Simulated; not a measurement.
# ThPdSi (BaPtSb type): from the first guess to the electronic structure, part 3 of 4

What volume does ThPdSi (BaPtSb type) take, and is it a metal or an insulator at this level? The pressure is brought towards zero step by step, and the electronic structure follows. This structure was made by substitution into a known type, so it needn't be the compound's stable form.

DFT LDA, scalar-relativistic, plane waves, PAW. Earlier steps stand in the parts before.

**7. Next volume: 20.673 Å³/atom, shape and atoms relaxed (LDA, 6×6×4 mesh)**

The input, input.yaml:

```yaml
crystal:
  lattice:
    - [4.1905502913, 0.0, 0.0]
    - [-2.0952751456, 3.6291230081, 0.0]
    - [0.0, 0.0, 4.0779923974]
  atoms:
    - { symbol: Th, position: [0.0, 0.0, 0.0] }
    - { symbol: Pd, position: [0.6666666667, 0.3333333333, 0.5] }
    - { symbol: Si, position: [0.3333333333, 0.6666666667, 0.5] }
basis:
  ecutwfc: 420
  ecutrho_ratio: 4
kpoints:
  mp_grid: { grid: [6, 6, 4] }
hamiltonian:
  xc: lda
scf:
  occupations: { method: gaussian, width: 0.05 }
output:
  forces: true
  stress: true
  eigenvalues: true
relax:
  f_tol: 0.04
  max_steps: 40
  cell: { stress_tol: 0.4, fix: [volume] }
```

The run is started by

```console
$ dft run input.yaml --threads 4 --pin off --max-ram 4096MiB --backend cpu --events-out ev --progress --plain --runs-dir out
```

What it wrote:

```text
Warning: RAYON_NUM_THREADS=4 ignored (pool sized by the plan → 4); use --threads N
Engine: dft, aarch64-unknown-linux-gnu
Pseudopotentials: kind: paw
Pseudopotential: Th, paw, valence charge 12, recommended cutoff 420 eV (normal), Th.paw
Pseudopotential: Pd, paw, valence charge 18, recommended cutoff 420 eV (normal), Pd.paw
Pseudopotential: Si, paw, valence charge 4, recommended cutoff 420 eV (normal), Si.paw
Functional definition: SPW92
  exchange = slater_x
  correlation = pw_c
Crystal: 3 atoms, lattice volume = 62.018 Å³
Basis set: ecut = 420 eV, 1183 PW (Γ)
Bands: 21, of which v1, the nominal top of the filled ones, is band 17 counted from 1 (16 counted from 0)
Symmetry: 12 space group operations
Space group: P-6m2 (ITA 187), of the structure as read, at distance tolerance 4.0e-5 Å
k-points: 21 of 144 (time reversal used)
Non-local potential: Th, projectors of the file, l = 0: 3, l = 1: 2, l = 2: 2, l = 3: 3
Non-local potential: Pd, projectors of the file, l = 0: 2, l = 1: 2, l = 2: 2, l = 3: 1
Non-local potential: Si, projectors of the file, l = 0: 2, l = 1: 2, l = 2: 2
PAW form: soft (Blöchl's): semilocal exchange-correlation on the pseudo side does not see the compensation charge
PAW frozen core: Th, regenerated for the run's functional, and the local potential with it (the file was generated under x = pbe(κ = 0.804, μ = 0.2195149727645171), c = pbe(β = 0.06672455060314922))
PAW frozen core: Pd, regenerated for the run's functional, and the local potential with it (the file was generated under x = pbe(κ = 0.804, μ = 0.2195149727645171), c = pbe(β = 0.06672455060314922))
PAW frozen core: Si, regenerated for the run's functional, and the local potential with it (the file was generated under x = pbe(κ = 0.804, μ = 0.2195149727645171), c = pbe(β = 0.06672455060314922))
PAW one-centre angular grid: Th, 590 points (default); XC on 64 Gauss nodes
PAW one-centre angular grid: Pd, 590 points (default); XC on 64 Gauss nodes
PAW one-centre angular grid: Si, 110 points (default); XC on 64 Gauss nodes
Initial density: superposition of atomic densities (neutral atoms: chi_scale 0, normalization atom), corrected by the library's trained network
Initial wavefunctions: pseudopotential atomic-orbital guess
Functional: x = slater, c = lda
SCF iter   1: F=—  HF=-20328.451672 eV  |F-HF|=—  |Δ(HF+E_count)|=         —  Δρ=8.48e-3  dr2=4.52e-2  ethr=1.77e-3  ⟨swp⟩=4.9  Hψ=1886  notcnv=0
preconditioner: auto → Kerker (q_TF=auto, 2.468 Å⁻¹)  [metal: Δε(μ)=0.005 eV  Ē_g=8.559 eV  σ=0.050 eV  W_gap=0.05  n_scr=20 (ndim 8)  ℏωp=23.1 eV  f_vac=0.000  D(μ)=5.15/eV (n_scr^D=70)]
SCF iter   2: F=—  HF=-20328.444297 eV  |F-HF|=—  |Δ(HF+E_count)|=   7.38e-3  Δρ=3.86e-3  dr2=8.25e-3  ethr=1.33e-4  ⟨swp⟩=2.2  Hψ=844  notcnv=0  defer=5
SCF iter   3: F=—  HF=-20328.443053 eV  |F-HF|=—  |Δ(HF+E_count)|=   1.24e-3  Δρ=1.96e-3  dr2=1.84e-3  ethr=2.43e-5  ⟨swp⟩=2.3  Hψ=626  notcnv=0  defer=5
SCF iter   4: F=—  HF=-20328.442703 eV  |F-HF|=—  |Δ(HF+E_count)|=   3.50e-4  Δρ=8.38e-4  dr2=3.54e-4  ethr=5.41e-6  ⟨swp⟩=1.3  Hψ=452  notcnv=0  defer=5
SCF iter   5: F=—  HF=-20328.442626 eV  |F-HF|=—  |Δ(HF+E_count)|=   7.69e-5  Δρ=1.76e-4  dr2=1.73e-5  ethr=1.04e-6  ⟨swp⟩=2.0  Hψ=617  notcnv=0  defer=5
SCF iter   6: F=—  HF=-20328.442619 eV  |F-HF|=—  |Δ(HF+E_count)|=   6.91e-6  Δρ=2.17e-5  dr2=3.36e-7  ethr=5.08e-8  ⟨swp⟩=2.0  Hψ=619  notcnv=0  defer=5
SCF iter   7: F=-20328.442619 eV  HF=-20328.442619 eV  |F-HF|=2.59e-9  |Δ(HF+E_count)|=   4.32e-8  Δρ=2.84e-6  dr2=5.58e-9  ethr=2.94e-10  ⟨swp⟩=7.1  Hψ=2024  notcnv=0
SCF 1 converged in 7 iterations: F = -20328.442619 eV  dr2 = 5.58e-9
relax step   1: F+E_penalty+E_count = -20328.44261933 eV  Δ(F+E_penalty+E_count) = +0.000e0 eV  max|allowed force component| = 1.557e-16 eV/Å  Δτ_max = 0.0000 Å  P = -1.813 GPa  Ω = 62.018 Å³  fix = [volume]  reactions: volume -1.813 GPa  (7 SCF iters, dr2 threshold 1.00e-7 eV, accepted)
[... from here on, the SCF cycles and remarks between the steps are left out ...]
relax step   2: F+E_penalty+E_count = -20328.44866245 eV  Δ(F+E_penalty+E_count) = -6.043e-3 eV  max|allowed force component| = 1.226e-16 eV/Å  Δτ_max = 0.0000 Å  P = -2.258 GPa  Ω = 62.018 Å³  energy of the carried Pulay correction = -1.426e-6 eV  fix = [volume]  reactions: volume -2.258 GPa  (6 SCF iters, dr2 threshold 3.00e-7 eV, accepted)
relax step   3: F+E_penalty+E_count = -20328.45661661 eV  Δ(F+E_penalty+E_count) = -7.954e-3 eV  max|allowed force component| = 1.018e-16 eV/Å  Δτ_max = 0.0000 Å  P = -2.583 GPa  Ω = 62.018 Å³  energy of the carried Pulay correction = -2.880e-6 eV  fix = [volume]  reactions: volume -2.583 GPa  (6 SCF iters, dr2 threshold 3.00e-7 eV, accepted)
relax step   4: F+E_penalty+E_count = -20328.47065018 eV  Δ(F+E_penalty+E_count) = -1.403e-2 eV  max|allowed force component| = 1.789e-16 eV/Å  Δτ_max = 0.0000 Å  P = -3.840 GPa  Ω = 62.018 Å³  energy of the carried Pulay correction = -6.418e-6 eV  fix = [volume]  reactions: volume -3.840 GPa  (7 SCF iters, dr2 threshold 3.00e-7 eV, accepted)
relax step   5: F+E_penalty+E_count = -20328.47695647 eV  Δ(F+E_penalty+E_count) = -6.306e-3 eV  max|allowed force component| = 4.318e-17 eV/Å  Δτ_max = 0.0000 Å  P = -5.746 GPa  Ω = 62.018 Å³  energy of the carried Pulay correction = -1.196e-5 eV  fix = [volume]  reactions: volume -5.746 GPa  (6 SCF iters, dr2 threshold 3.00e-7 eV, accepted)
relax step   6: F+E_penalty+E_count = -20328.48888038 eV  Δ(F+E_penalty+E_count) = -1.192e-2 eV  max|allowed force component| = 4.934e-17 eV/Å  Δτ_max = 0.0000 Å  P = -4.596 GPa  Ω = 62.018 Å³  energy of the carried Pulay correction = -8.427e-6 eV  fix = [volume]  reactions: volume -4.596 GPa  (6 SCF iters, dr2 threshold 3.00e-7 eV, accepted)
relax step   7: F+E_penalty+E_count = -20328.49135865 eV  Δ(F+E_penalty+E_count) = -2.478e-3 eV  max|allowed force component| = 1.480e-16 eV/Å  Δτ_max = 0.0000 Å  P = -5.214 GPa  Ω = 62.018 Å³  energy of the carried Pulay correction = -1.029e-5 eV  fix = [volume]  reactions: volume -5.214 GPa  (5 SCF iters, dr2 threshold 3.00e-7 eV, accepted)
relax step   8: F+E_penalty+E_count = -20328.49264472 eV  Δ(F+E_penalty+E_count) = -1.286e-3 eV  max|allowed force component| = 2.066e-16 eV/Å  Δτ_max = 0.0000 Å  P = -4.988 GPa  Ω = 62.018 Å³  energy of the carried Pulay correction = -9.600e-6 eV  fix = [volume]  reactions: volume -4.988 GPa  (5 SCF iters, dr2 threshold 3.00e-7 eV, accepted)
relax step   9: F+E_penalty+E_count = -20328.49332342 eV  Δ(F+E_penalty+E_count) = -6.787e-4 eV  max|allowed force component| = 1.758e-16 eV/Å  Δτ_max = 0.0000 Å  P = -4.956 GPa  Ω = 62.018 Å³  fix = [volume]  reactions: volume -4.956 GPa  stress off target by 4.18e-2 GPa on what of the cell is left free  SCF on the basis re-selected at this cell (its energy is not comparable with the rows above)  (4 SCF iters)
basis re-selected at this cell: Δ(F+E_penalty+E_count) = -6.787e-4 eV, ΔP = +0.032 GPa vs the last step (what re-selecting the basis moved, of the pressure what is left beyond the Pulay correction that the steps carried, after the strain that the cell walked since its last selection, with what the two solves' SCF thresholds leave and, on support functions, any second-order correction that the steps lacked; it is no measure of the basis error at this ecutwfc). The dense FFT grid was sized anew with the basis: this SCF ran on 30×30×27 points, the steps before it on 30×30×30, so part of this shift can come from that change (see relax.cell in the input reference). This SCF's stress stands 4.18e-2 GPa from its target on what of the cell is left free (relax.cell.stress_tol is 4.00e-1 GPa) and its largest allowed force component is 1.76e-16 eV/Å (relax.f_tol is 4.00e-2 eV/Å): within both
SCF converged after 4 iterations
Free energy (F): -20328.493323 eV
Harris-Foulkes:  -20328.493323 eV  (|F-HF|=5.46e-11)
Internal energy: -20328.491726 eV  (E = F + TS)
E sigma→0 (E₀):  -20328.492525 eV
Entropy (-TS):   -0.001597 eV (-0.532 meV/atom)
Fermi energy:    14.948715 eV
--- Per-component energies (eV) ---
  E_band       = -210.858319
  E_kinetic    = 781.319713
  E_local      = -3046.260250  (includes V_loc(G=0)·N_el)
  E_nonlocal   = 408.213935
  E_hartree    = 1234.437310
  E_xc         = -611.092742
  E_vxc        = -440.315973  (∫ρ·V_xc dr)
  E_paw        = -15797.915036  (= ΣΔE_a)
  E_vpaw       = -382.688784  (= ΣTr[D̂ρ^β])
  E_aug_tail   = 0.000195  (compensation charges beyond the density's cutoff)
  E_ewald      = -3298.200794
  E_core_change = 1.005944  (= ΣΔE_core)
  E_smearing   = -0.001597  (= −TS)
  E_closure    = 0.000000  (closes the sum)
  Σ components = -20328.493323   (vs F -20328.493323, Δ=0.00e0)
--- Forces (eV/Å), atoms counted from 1 ---
  atom   1  Th     0.00000000    -0.00000000     0.00000000
  atom   2  Pd     0.00000000    -0.00000000     0.00000000
  atom   3  Si    -0.00000000    -0.00000000     0.00000000
  max |Σ_I F_I| component: 1.39e-16 eV/Å
--- Stress (GPa, compression-positive) ---
       -4.935240       0.000000       0.000000
        0.000000      -4.935240       0.000000
        0.000000       0.000000      -4.998008
  P = ⅓ Tr σ = -4.9562 GPa (-49.562 kbar)
--- Band table (eV; the first three rows and the last of 21) ---
  k-point 0: bands = ["-69.8682", "-35.6815", "-35.6815", "-35.5931", "-24.5076", "-2.2706", "-2.2706", "-2.0221", "5.6584", "10.4529", "10.4529", "10.6434", "11.5828", "11.5828", "14.2659", "14.2862", "14.2862", "15.5642", "16.5479", "16.9938", "16.9938"]
  k-point 1: bands = ["-69.8681", "-35.6813", "-35.6813", "-35.5958", "-24.4843", "-2.5935", "-2.2106", "-2.2106", "6.5833", "10.2026", "10.2026", "10.9729", "11.4391", "11.4391", "13.5802", "14.7217", "14.7217", "15.5246", "16.5648", "16.6782", "16.6782"]
  k-point 2: bands = ["-69.8680", "-35.6811", "-35.6811", "-35.5985", "-24.4608", "-3.0831", "-2.1492", "-2.1492", "7.7716", "10.0361", "10.0361", "10.6480", "11.1497", "11.1497", "12.6041", "15.4379", "15.4379", "16.1173", "16.4640", "16.4640", "17.0540"]
  k-point 20: bands = ["-69.8680", "-35.6819", "-35.6819", "-35.5981", "-24.4505", "-2.9138", "-2.4321", "-2.3630", "7.2890", "9.9791", "11.1393", "11.4174", "11.4401", "11.8749", "12.7252", "13.4028", "14.4990", "15.2051", "16.6126", "16.9811", "16.9928"]
--- Relaxed structure (8 steps of the walk, 8 accepted, 1 SCFs on fresh bases) ---
  F+E_penalty+E_count = -20328.49332342 eV   max|allowed force component| = 1.758e-16 eV/Å   (the final SCF, on the basis selected at the relaxed cell)
  cell:  # Å, volume = 62.0182 Å³
    - [4.370977537808928, -3.0110545063689254e-11, 0.0]
    - [-2.185488768878388, 3.7853775871287434, 0.0]
    - [0.0, 0.0, 3.7482743976303063]
  atoms:
    - { symbol: Th, position: [6.431717357073495e-38, 4.392912574072277e-34, 0.0] }
    - { symbol: Pd, position: [0.6666666666666665, 0.33333333333333337, 0.49999999999999994] }
    - { symbol: Si, position: [0.3333333333333333, 0.6666666666666667, 0.49999999999999994] }
```

Run time: 17 s. Hardware: 4 threads of Arm Neoverse N1, shared host; peak memory 0.41 GiB.

The steps of the relaxation:

| step | energy from step 1 (meV/atom) | largest force component (eV/Å) | pressure (GPa) | volume (Å³/atom) |
| --- | --- | --- | --- | --- |
| 1 | 0.0 | 0.000 | -1.81 | 20.673 |
| 2 | -2.0 | 0.000 | -2.26 | 20.673 |
| 3 | -4.7 | 0.000 | -2.58 | 20.673 |
| 4 | -9.3 | 0.000 | -3.84 | 20.673 |
| 5 | -11.4 | 0.000 | -5.75 | 20.673 |
| 6 | -15.4 | 0.000 | -4.60 | 20.673 |
| 7 | -16.2 | 0.000 | -5.21 | 20.673 |
| 8 | -16.7 | 0.000 | -4.99 | 20.673 |
| 9 | -16.9 | 0.000 | -4.96 | 20.673 |

Step 1 is the start. Step 9 repeats the geometry before it on a plane-wave basis chosen anew for the final cell, which shifts the energy by -0.2 meV/atom. The run keeps the 12 symmetry operations that it found, so it can't reach a distortion that breaks them.

Read off: volume 20.673 Å³/atom, pressure -4.96 GPa, no gap.

**8. Next volume: 19.639 Å³/atom, shape and atoms relaxed (LDA, 6×6×4 mesh)**

input.yaml, as its differences from that of step 7:

```diff
@@ -2,5 +2,5 @@
   lattice:
-    - [4.1905502913, 0.0, 0.0]
-    - [-2.0952751456, 3.6291230081, 0.0]
-    - [0.0, 0.0, 4.0779923974]
+    - [4.296878858, 0.0, 0.0]
+    - [-2.148439429, 3.721206248, 0.0]
+    - [0.0, 0.0, 3.6847320476]
   atoms:
```

The run is started by

```console
$ dft run input.yaml --threads 4 --pin off --max-ram 4096MiB --backend cpu --events-out ev --progress --plain --runs-dir out
```

What it wrote:

```text
Warning: RAYON_NUM_THREADS=4 ignored (pool sized by the plan → 4); use --threads N
[... 8 set-up lines as earlier in the session ...]
Crystal: 3 atoms, lattice volume = 58.917 Å³
Basis set: ecut = 420 eV, 1171 PW (Γ)
Bands: 21, of which v1, the nominal top of the filled ones, is band 17 counted from 1 (16 counted from 0)
[... 1 set-up line as earlier in the session ...]
Space group: P-6m2 (ITA 187), of the structure as read, at distance tolerance 3.9e-5 Å
k-points: 21 of 144 (time reversal used)
[... 13 set-up lines as earlier in the session ...]
SCF iter   1: F=—  HF=-20328.532201 eV  |F-HF|=—  |Δ(HF+E_count)|=         —  Δρ=8.42e-3  dr2=3.75e-2  ethr=1.77e-3  ⟨swp⟩=5.2  Hψ=1894  notcnv=0
preconditioner: auto → Resta (q_TF=auto, 2.489 Å⁻¹)  ε∞=8.4  [insulator: Δε(μ)=0.249 eV  Ē_g=8.706 eV  σ=0.050 eV  W_gap=0.85  n_scr=20 (ndim 8)  ℏωp=23.7 eV  f_vac=0.000  D(μ)=1.24/eV (n_scr^D=8)  ε∞_Penn≈8.4]
SCF iter   2: F=—  HF=-20328.526280 eV  |F-HF|=—  |Δ(HF+E_count)|=   5.92e-3  Δρ=4.28e-3  dr2=1.11e-2  ethr=1.10e-4  ⟨swp⟩=2.3  Hψ=835  notcnv=0  defer=3
SCF iter   3: F=—  HF=-20328.524506 eV  |F-HF|=—  |Δ(HF+E_count)|=   1.77e-3  Δρ=2.46e-3  dr2=3.13e-3  ethr=3.26e-5  ⟨swp⟩=2.0  Hψ=588  notcnv=0  defer=3
SCF iter   4: F=—  HF=-20328.523696 eV  |F-HF|=—  |Δ(HF+E_count)|=   8.11e-4  Δρ=2.95e-4  dr2=5.46e-5  ethr=9.20e-6  ⟨swp⟩=2.0  Hψ=645  notcnv=0  defer=3
SCF iter   5: F=—  HF=-20328.523686 eV  |F-HF|=—  |Δ(HF+E_count)|=   9.76e-6  Δρ=7.22e-5  dr2=2.55e-6  ethr=1.61e-7  ⟨swp⟩=2.0  Hψ=670  notcnv=0  defer=3
SCF iter   6: F=-20328.523685 eV  HF=-20328.523685 eV  |F-HF|=3.38e-8  |Δ(HF+E_count)|=   4.03e-7  Δρ=1.21e-5  dr2=7.48e-8  ethr=2.94e-10  ⟨swp⟩=5.4  Hψ=2372  notcnv=0
SCF 1 converged in 6 iterations: F = -20328.523685 eV  dr2 = 7.48e-8
relax step   1: F+E_penalty+E_count = -20328.52368544 eV  Δ(F+E_penalty+E_count) = +0.000e0 eV  max|allowed force component| = 1.110e-16 eV/Å  Δτ_max = 0.0000 Å  P = +2.152 GPa  Ω = 58.917 Å³  fix = [volume]  reactions: volume +2.152 GPa  (6 SCF iters, dr2 threshold 1.00e-7 eV, accepted)
[... 11 lines left out ...]
relax step   2: F+E_penalty+E_count = -20328.52801633 eV  Δ(F+E_penalty+E_count) = -4.331e-3 eV  max|allowed force component| = 3.269e-16 eV/Å  Δτ_max = 0.0000 Å  P = +1.570 GPa  Ω = 58.917 Å³  energy of the carried Pulay correction = -9.441e-6 eV  fix = [volume]  reactions: volume +1.570 GPa  (5 SCF iters, dr2 threshold 3.00e-7 eV, accepted)
[... 9 lines left out ...]
relax step   3: F+E_penalty+E_count = -20328.52802982 eV  Δ(F+E_penalty+E_count) = -1.349e-5 eV  max|allowed force component| = 2.467e-16 eV/Å  Δτ_max = 0.0000 Å  P = +1.570 GPa  Ω = 58.917 Å³  fix = [volume]  reactions: volume +1.570 GPa  stress off target by 2.71e-1 GPa on what of the cell is left free  SCF on the basis re-selected at this cell (its energy is not comparable with the rows above)  (5 SCF iters)
basis re-selected at this cell: Δ(F+E_penalty+E_count) = -1.349e-5 eV, ΔP = +0.000 GPa vs the last step (what re-selecting the basis moved, of the pressure what is left beyond the Pulay correction that the steps carried, after the strain that the cell walked since its last selection, with what the two solves' SCF thresholds leave and, on support functions, any second-order correction that the steps lacked; it is no measure of the basis error at this ecutwfc). This SCF's stress stands 2.71e-1 GPa from its target on what of the cell is left free (relax.cell.stress_tol is 4.00e-1 GPa) and its largest allowed force component is 2.47e-16 eV/Å (relax.f_tol is 4.00e-2 eV/Å): within both
SCF converged after 5 iterations
Free energy (F): -20328.528030 eV
Harris-Foulkes:  -20328.528030 eV  (|F-HF|=1.46e-11)
Internal energy: -20328.526555 eV  (E = F + TS)
E sigma→0 (E₀):  -20328.527292 eV
Entropy (-TS):   -0.001475 eV (-0.492 meV/atom)
Fermi energy:    15.896191 eV
--- Per-component energies (eV) ---
  E_band       = -181.364147
  E_kinetic    = 785.467168
  E_local      = -2963.949730  (includes V_loc(G=0)·N_el)
  E_nonlocal   = 408.869644
  E_hartree    = 1206.935425
  E_xc         = -612.878080
  E_vxc        = -442.620987  (∫ρ·V_xc dr)
  E_paw        = -15798.233440  (= ΣΔE_a)
  E_vpaw       = -383.001508  (= ΣTr[D̂ρ^β])
  E_aug_tail   = 0.000203  (compensation charges beyond the density's cutoff)
  E_ewald      = -3355.743687
  E_core_change = 1.005944  (= ΣΔE_core)
  E_smearing   = -0.001475  (= −TS)
  E_closure    = 0.000000  (closes the sum)
  Σ components = -20328.528030   (vs F -20328.528030, Δ=0.00e0)
--- Forces (eV/Å), atoms counted from 1 ---
  atom   1  Th    -0.00000000     0.00000000     0.00000000
  atom   2  Pd     0.00000000     0.00000000     0.00000000
  atom   3  Si     0.00000000    -0.00000000    -0.00000000
  max |Σ_I F_I| component: 1.48e-16 eV/Å
--- Stress (GPa, compression-positive) ---
        1.434732      -0.000000      -0.000000
       -0.000000       1.434732       0.000000
        0.000000       0.000000       1.841209
  P = ⅓ Tr σ = 1.5702 GPa (15.702 kbar)
--- Band table (eV; the first three rows and the last of 21) ---
  k-point 0: bands = ["-69.0585", "-34.8825", "-34.8825", "-34.7803", "-23.3905", "-1.2285", "-1.2285", "-0.8522", "6.3876", "11.1944", "11.1944", "11.3237", "12.3696", "12.3696", "15.0769", "15.0870", "15.0870", "16.7054", "17.5477", "18.0220", "18.0220"]
  k-point 1: bands = ["-69.0584", "-34.8821", "-34.8821", "-34.7844", "-23.3560", "-1.6023", "-1.1466", "-1.1466", "7.4287", "10.8976", "10.8976", "11.7409", "12.2040", "12.2040", "14.5893", "15.5484", "15.5484", "16.4900", "17.5844", "17.6405", "17.6405"]
  k-point 2: bands = ["-69.0582", "-34.8818", "-34.8818", "-34.7885", "-23.3212", "-2.2233", "-1.0622", "-1.0622", "8.7569", "10.7029", "10.7029", "11.4437", "11.8600", "11.8600", "13.5221", "16.3176", "16.3176", "17.0809", "17.3861", "17.3861", "18.1624"]
  k-point 20: bands = ["-69.0582", "-34.8828", "-34.8827", "-34.7879", "-23.3093", "-2.0221", "-1.3935", "-1.3019", "8.0794", "10.6642", "11.8706", "12.2136", "12.2587", "12.6213", "13.6698", "14.2162", "15.6274", "16.1593", "17.5670", "18.0531", "18.0599"]
--- Relaxed structure (2 steps of the walk, 2 accepted, 1 SCFs on fresh bases) ---
  F+E_penalty+E_count = -20328.52802982 eV   max|allowed force component| = 2.467e-16 eV/Å   (the final SCF, on the basis selected at the relaxed cell)
  cell:  # Å, volume = 58.9173 Å³
    - [4.326261793574821, 0.0, 0.0]
    - [-2.1631308967874103, 3.746652616657823, 0.0]
    - [0.0, 0.0, 3.634850379071129]
  atoms:
    - { symbol: Th, position: [-2.946819254003493e-35, 8.050859922659756e-35, 0.0] }
    - { symbol: Pd, position: [0.6666666666666666, 0.3333333333333333, 0.5] }
    - { symbol: Si, position: [0.3333333333333333, 0.6666666666666666, 0.5] }
```

Run time: 5.6 s. Hardware: 4 threads of Arm Neoverse N1, shared host; peak memory 0.4 GiB.

Step by step:

| step | energy from step 1 (meV/atom) | largest force component (eV/Å) | pressure (GPa) | volume (Å³/atom) |
| --- | --- | --- | --- | --- |
| 1 | 0.0 | 0.000 | 2.15 | 19.639 |
| 2 | -1.4 | 0.000 | 1.57 | 19.639 |
| 3 | -1.4 | 0.000 | 1.57 | 19.639 |

Step 1 is the start. Step 3 repeats the geometry before it on a plane-wave basis chosen anew for the final cell, which leaves the energy as it was. The run keeps the 12 symmetry operations that it found, so it can't reach a distortion that breaks them.

In short: volume 19.639 Å³/atom, pressure 1.57 GPa, no gap.

**9. Volume 19.862 Å³/atom, shape and atoms relaxed (LDA, 6×6×4 mesh)**

input.yaml, as its differences from that of step 8:

```diff
@@ -2,5 +2,5 @@
   lattice:
-    - [4.296878858, 0.0, 0.0]
-    - [-2.148439429, 3.721206248, 0.0]
-    - [0.0, 0.0, 3.6847320476]
+    - [4.3425922808, 0.0, 0.0]
+    - [-2.1712961404, 3.7607952335, 0.0]
+    - [0.0, 0.0, 3.6485709722]
   atoms:
@@ -23,4 +23,4 @@
 relax:
-  f_tol: 0.04
+  f_tol: 0.01
   max_steps: 40
-  cell: { stress_tol: 0.4, fix: [volume] }
+  cell: { stress_tol: 0.1, fix: [volume] }
```

The run is started by

```console
$ dft run input.yaml --threads 4 --pin off --max-ram 4096MiB --backend cpu --events-out ev --progress --plain --runs-dir out
```

What it wrote (excerpt; [...] marks lines left out):

```text
Warning: RAYON_NUM_THREADS=4 ignored (pool sized by the plan → 4); use --threads N
[...]
[... 5 set-up lines as earlier in the session ...]
[...]
Crystal: 3 atoms, lattice volume = 59.587 Å³
[...]
  cell:  # Å, volume = 59.5870 Å³
    - [4.332445012893263, -1.1292137212149878e-18, -4.282549155632711e-34]
    - [-2.1662225064466316, 3.752007441664766, -1.56752178391717e-34]
    - [-3.5981237762622403e-34, -3.5981237762622403e-34, 3.665682041816467]
  atoms:
    - { symbol: Th, position: [9.14417782796893e-34, 3.425427497653227e-33, -3.2944368572595385e-83] }
    - { symbol: Pd, position: [0.6666666666666666, 0.33333333333333326, 0.4999999999999999] }
    - { symbol: Si, position: [0.33333333333333326, 0.6666666666666665, 0.4999999999999999] }
```

Run time: 7.4 s. Hardware: 4 threads of Arm Neoverse N1, shared host; peak memory 0.4 GiB.

The steps of the relaxation:

| step | energy from step 1 (meV/atom) | largest force component (eV/Å) | pressure (GPa) | volume (Å³/atom) |
| --- | --- | --- | --- | --- |
| 1 | 0.0 | 0.000 | -0.11 | 19.862 |
| 2 | -0.2 | 0.000 | 0.12 | 19.862 |
| 3 | -0.3 | 0.000 | 0.08 | 19.862 |
| 4 | -0.3 | 0.000 | 0.08 | 19.862 |

Step 1 is the start. Step 4 repeats the geometry before it on a plane-wave basis chosen anew for the final cell, which leaves the energy as it was.

This gives: volume 19.862 Å³/atom, pressure 0.08 GPa, a metal on this mesh.

(Continued in part 4 of 4.)
